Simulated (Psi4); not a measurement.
# RbNa (SMILES [Na][Rb]): MP2/def2-SVP (density fitting, core potential, density fitting for correlation, sweep point 1)

Aim: the vertical electron affinity of RbNa at MP2/def2-SVP (density fitting, core potential, density fitting for correlation, sweep point 1), from 2 runs. 

Program for the calculation: Psi4 1.11.

## (1) The structure to begin with

RbNa: 2 atoms, total charge 0, spin state singlet. As SMILES, `[Na][Rb]`. Geometry: relaxed at PBE0-D4/def2-TZVP.

Bond lengths: Na1–Rb2 3.700 Å.

## (2) A single-point energy at MP2/def2-SVP (density fitting, core potential, density fitting for correlation, sweep point 1)

job.dat

```
memory 1600 MB

molecule system {
  0 1
  Na     0.00000000     0.00000000    -0.39877001
  Rb     0.00000000     0.00000000     6.59344342
  units au
  symmetry c1
}

set puream true
set scf_type df
set num_frozen_docc 1

e_tot, wfn = energy("mp2/def2-SVP", return_wfn=True)
```

Started as:

```bash
$ psi4 job.dat job.out -n 1
```

job.out:

```text
[...]
    !!!  WARNING: ECP capability is in beta. Please check occupations closely.  !!!
[...]
  Running in c1 symmetry.
[...]
  Nuclear repulsion =   14.158606711751933
[...]
  Multiplicity = 1
[...]
  Nalpha       = 10
  Nbeta        = 10
[...]
    Number of basis functions: 39
[...]
   @DF-RHF iter   1:  -185.51909838037534   -6.10141e-01   4.49323e-03 DIIS/ADIIS
[...]
   @DF-RHF iter  10:  -185.59148397848384   -3.18323e-12   3.59076e-09 DIIS
[...]
    Orbital Energies [Eh]
    ---------------------
    Doubly Occupied:
       1A    -40.448628     2A     -2.774105     3A     -1.578723
       4A     -1.496057     5A     -1.495802     6A     -1.495802
       7A     -0.810904     8A     -0.810904     9A     -0.810299
      10A     -0.141711
[...]
  @DF-RHF Final Energy:  -185.59148397848384
   => Energetics <=
    Nuclear Repulsion Energy =             14.1586067117519327
    One-Electron Energy =                -295.7743092581962401
    Two-Electron Energy =                  96.0242185679604745
    Total Energy =                       -185.5914839784838364
[...]
 Multipole Moments:
 ------------------------------------------------------------------------------------
     Multipole            Electronic (a.u.)      Nuclear  (a.u.)        Total (a.u.)
 ------------------------------------------------------------------------------------
 L = 1.  Multiply by 2.5417464519 to convert [e a0] to [Debye]
 Dipole X            :         -0.0000000            0.0000000           -0.0000000
 Dipole Y            :          0.0000000            0.0000000            0.0000000
 Dipole Z            :         48.7415926          -47.1187869            1.6228057
 Magnitude           :                                                    1.6228057
[...]
```

It took 2.4 s on 1 thread of Intel Xeon at 2.70GHz, shared host; peak memory 0.19 GiB.

## (3) The doublet anion at the same level

job.in

```
memory 1.6 GB

molecule {
  -1 2
  Na     0.00000000     0.00000000    -0.39877001
  Rb     0.00000000     0.00000000     6.59344342
  units au
  symmetry c1
}

set reference uhf
set puream true
set scf_type df
set num_frozen_docc 1
set maxiter 100

energy("mp2/def2-SVP")
```

Started as:

```bash
$ psi4 job.in job.out -n 1
```

job.out:

```text
[...]
    !!!  WARNING: ECP capability is in beta. Please check occupations closely.  !!!
[...]
  Running in c1 symmetry.
[...]
  Nuclear repulsion =   14.158606711751933
[...]
  Multiplicity = 2
[...]
  Nalpha       = 11
  Nbeta        = 10
[...]
    Number of basis functions: 39
[...]
   @DF-UHF iter   1:  -185.52786055038032   -6.18903e-01   4.69037e-03 ADIIS/DIIS
[...]
   @DF-UHF iter  17:  -185.60090834774263   -8.15703e-12   5.94944e-09 DIIS
[...]
   @S^2 Observed:                1.026969748E+00
[...]
    Orbital Energies [Eh]
    ---------------------
    Alpha Occupied:
       1A    -40.332017     2A     -2.658544     3A     -1.459378
       4A     -1.379907     5A     -1.379907     6A     -1.379722
       7A     -0.692145     8A     -0.692145     9A     -0.690478
      10A     -0.049481    11A     -0.018581
    Alpha Virtual:
      12A      0.118442    13A      0.118442    14A      0.133072
      15A      0.157196    16A      0.162969    17A      0.162969
      18A      0.171887    19A      0.171887    20A      0.188598
      21A      0.232350    22A      0.232350    23A      0.255350
      24A      0.277817    25A      0.458346    26A      0.465650
[...]
  @DF-UHF Final Energy:  -185.60090834774263
   => Energetics <=
    Nuclear Repulsion Energy =             14.1586067117519327
    One-Electron Energy =                -298.0763496350436981
    Two-Electron Energy =                  98.3168345755491373
    Total Energy =                       -185.6009083477426316
  UHF NO Occupations:
  HONO-2 :    9  A 1.9999762
  HONO-1 :   10  A 1.8503699
[...]
 Multipole Moments:
 ------------------------------------------------------------------------------------
     Multipole            Electronic (a.u.)      Nuclear  (a.u.)        Total (a.u.)
 ------------------------------------------------------------------------------------
 L = 1.  Multiply by 2.5417464519 to convert [e a0] to [Debye]
 Dipole X            :          0.0000000            0.0000000            0.0000000
 Dipole Y            :          0.0000000            0.0000000            0.0000000
 Dipole Z            :         47.5306247          -47.1187869            0.4118379
 Magnitude           :                                                    0.4118379
[...]
```

It took 2.4 s on 1 thread of Intel Xeon at 2.70GHz, shared host; peak memory 0.19 GiB.

## (4) Results

Level: MP2/def2-SVP (density fitting, core potential, density fitting for correlation, sweep point 1), 1 core orbital frozen.

| quantity | value |
| --- | --- |
| singlet RbNa: total energy | -185.66184 Eh |
| singlet RbNa: HOMO energy (Hartree–Fock orbitals) | -3.86 eV |
| singlet RbNa: LUMO energy (Hartree–Fock orbitals) | 0.03 eV |
| singlet RbNa: HOMO–LUMO gap (Hartree–Fock orbitals) | 3.89 eV |
| singlet RbNa: correlation energy (1 core orbital frozen) | -70.4 mEh |
| doublet anion: total energy | -185.66962 Eh |
| doublet anion: HOMO energy (Hartree–Fock orbitals) (highest over α and β) | -0.51 eV |
| doublet anion: LUMO energy (Hartree–Fock orbitals) (lowest over α and β) | 3.22 eV |
| doublet anion: correlation energy (1 core orbital frozen) | -68.7 mEh |
| doublet anion: ⟨S²⟩ of the reference determinant | 1.027 |
| vertical electron affinity (to the doublet anion) | 0.212 eV |

What this shows: At fixed nuclei the extra electron is bound by 0.21 eV (20.4 kJ/mol). The basis has no diffuse functions, so the error can be as large as this value. ⟨S²⟩ (doublet anion) is 1.03 where a pure doublet has 0.75: the reference is spin-contaminated.
